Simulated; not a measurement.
# TbAgS2: a trial structure relaxed

Aim: relax a trial structure of TbAgS2 and see where it ends.

Computed with an electronic-structure code (DFT PBE, scalar-relativistic, plane waves, PAW; 4f electrons in the core of a trivalent norm-conserving potential, unless a step's input says otherwise).

## 1. The system as given

It takes space group P4/mmm (No. 123, tetragonal). The conventional cell has a = 4.635 Å, b = 4.635 Å, c = 4.036 Å, α = 90.00°, β = 90.00°, γ = 90.00°. Tb (site symmetry 4/mmm) has 8 S at 3.07 Å in its first shell of neighbours. Around Ag (site symmetry 4/mmm) lie 4 S at 2.32 Å. S (site symmetry mmm) has 2 Ag at 2.32 Å and 4 Tb at 3.07 Å in its first shell of neighbours.

As a file:

```
Tb Ag S
1.0
     4.63545    0.00000    0.00000
     0.00000    4.63545    0.00000
     0.00000    0.00000    4.03584
Tb Ag S
1 1 2
Direct
  0.50000 0.50000 0.50000
  0.00000 0.00000 0.00000
  0.50000 0.00000 0.00000
  0.00000 0.50000 0.00000
```

The cell is invented: species swapped into a database cell of SrFeO2 (P4/mmm, No. 123), with Tb on the Sr sites, Ag on the Fe sites and S on the O sites. Its size is a rough estimate.

## 2. The guess as it stands, on a coarse mesh

Contents of input.yaml:

```yaml
crystal:
  lattice:
    - [4.63545051, 0.0, 0.0]
    - [0.0, 4.63545051, 0.0]
    - [0.0, 0.0, 4.03583729]
  atoms:
    - { symbol: Tb, position: [0.5, 0.5, 0.5] }
    - { symbol: Ag, position: [0.0, 0.0, 0.0] }
    - { symbol: S, position: [0.5, 0.0, 0.0] }
    - { symbol: S, position: [0.0, 0.5, 0.0] }
basis:
  ecutwfc: 690
kpoints:
  mp_grid: { grid: [4, 4, 4] }
hamiltonian:
  xc: pbe
  pseudopotentials:
    kind: paw
    paw: { Tb: "pseudopotentials/pbe/nc/lanthanide_3plus/Tb.nc.paw" }
scf:
  occupations: { method: gaussian, width: 0.1 }
  lower_state_search: "off"
output:
  forces: true
  stress: true
  eigenvalues: true
```

Run with:

```bash
dft run input.yaml --threads 1 --pin off --max-ram 2560MiB --backend cpu --events-out ev --progress --plain --runs-dir out
```

The program printed, shortened:

```text
Warning: RAYON_NUM_THREADS=1 ignored (pool sized by the plan → 1); use --threads N
Tb: read from a norm-conserving record beside PAW files; such a site has no one-centre terms, and under a hybrid no exact exchange with its core (scaled_semilocal), whatever hamiltonian.pseudopotentials.frozen_core_exchange says
[...]
Pseudopotentials: kind: paw
Pseudopotential: Tb, nc, valence charge 11, recommended cutoff 680.284656 eV (normal), <dir>
Pseudopotential: Ag, paw, valence charge 19, recommended cutoff 420 eV (normal), Ag.paw
Pseudopotential: S, paw, valence charge 6, recommended cutoff 420 eV (normal), S.paw
Functional definition: PBE
[...]
Crystal: 4 atoms, lattice volume = 86.720 Å³
[...]
SCF converged after 9 iterations
Free energy (F): -10558.122084 eV
[...]
E sigma→0 (E₀):  -10558.116798 eV
Entropy (-TS):   -0.010571 eV (-2.643 meV/atom)
Fermi energy:    11.313617 eV
[...]
--- Forces (eV/Å), atoms counted from 1 ---
  atom   1  Tb    -0.00000000    -0.00000000     0.00000000
  atom   2  Ag    -0.00000000     0.00000000     0.00000000
  atom   3  S     -0.00000000    -0.00000000     0.00000000
  atom   4  S      0.00000000    -0.00000000     0.00000000
[...]
--- Stress (GPa, compression-positive) ---
       13.632905       0.000000       0.000000
        0.000000      13.632905       0.000000
        0.000000       0.000000     -13.850554
  P = ⅓ Tr σ = 4.4718 GPa (44.718 kbar)
--- Band table (eV; the first three rows and the last of 18) ---
[... band rows left out ...]
[...]
```

It took 10 s on 1 thread of Intel Xeon at 2.50GHz (Skylake/Cascade Lake), shared host; peak memory 0.41 GiB.

From the probe: pressure 4.5 GPa, largest force 0.00 eV/Å, gap on this mesh none (metal). A cheap, loose relaxation comes first.

## 3. Spin check on a coarse mesh

Changes to input.yaml since step 2:

```diff
@@ -7,3 +7,3 @@
     - { symbol: Tb, position: [0.5, 0.5, 0.5] }
-    - { symbol: Ag, position: [0.0, 0.0, 0.0] }
+    - { symbol: Ag, position: [0.0, 0.0, 0.0], spin: 1.0 }
     - { symbol: S, position: [0.5, 0.0, 0.0] }
@@ -26 +26,4 @@
   eigenvalues: true
+  populations: true
+magnetization:
+  spin_polarized: true
```

Run with:

```bash
dft run input.yaml --threads 1 --pin off --max-ram 2560MiB --backend cpu --events-out ev --progress --plain --runs-dir out
```

The program printed, shortened:

```text
[...]
SCF converged after 15 iterations
Magnetization: -0.0000 μB (21.0000 up, 21.0000 down)
Absolute magnetization: 0.0000 μB (∫|ρ↑−ρ↓|, with the PAW one-centre terms)
Spin contamination: 0.0000 ħ² per cell (⟨S²⟩ above its minimum at these occupations)
[...]
        0.000000      13.632895       0.000000
        0.000000       0.000000     -13.850519
  P = ⅓ Tr σ = 4.4718 GPa (44.718 kbar)
--- Band table (eV; the first three rows and the last of 36) ---
[... band rows left out ...]
[...]
--- Löwdin populations: 4 sites ---
  site symbol       q [e]    m [muB]
     0     Tb     10.3550    -0.0000
     1     Ag     18.3277     0.0000
     2      S      6.5375     0.0000
     3      S      6.5375     0.0000
  spilling = 0.005771 (of n_electrons = 42.000000)
```

It took 30 s on 1 thread of Intel Xeon at 2.50GHz (Skylake/Cascade Lake), shared host; peak memory 0.49 GiB.

Per atom:

```
atom  Löwdin electrons
 Tb1             10.36
 Ag2             18.33
  S3              6.54
  S4              6.54
```

The Löwdin counts miss 0.24 of the 42 electrons, which the atomic orbitals do not span, so they are no charges.

The same cell is solved with trial moments on Ag. The largest site moment that stays is 0.00 μB and the cell's total 0.00 μB. The workflow keeps spin only above 0.25 μB on a site, so the next run goes without spin.

(Continued in part 2 of 4.)
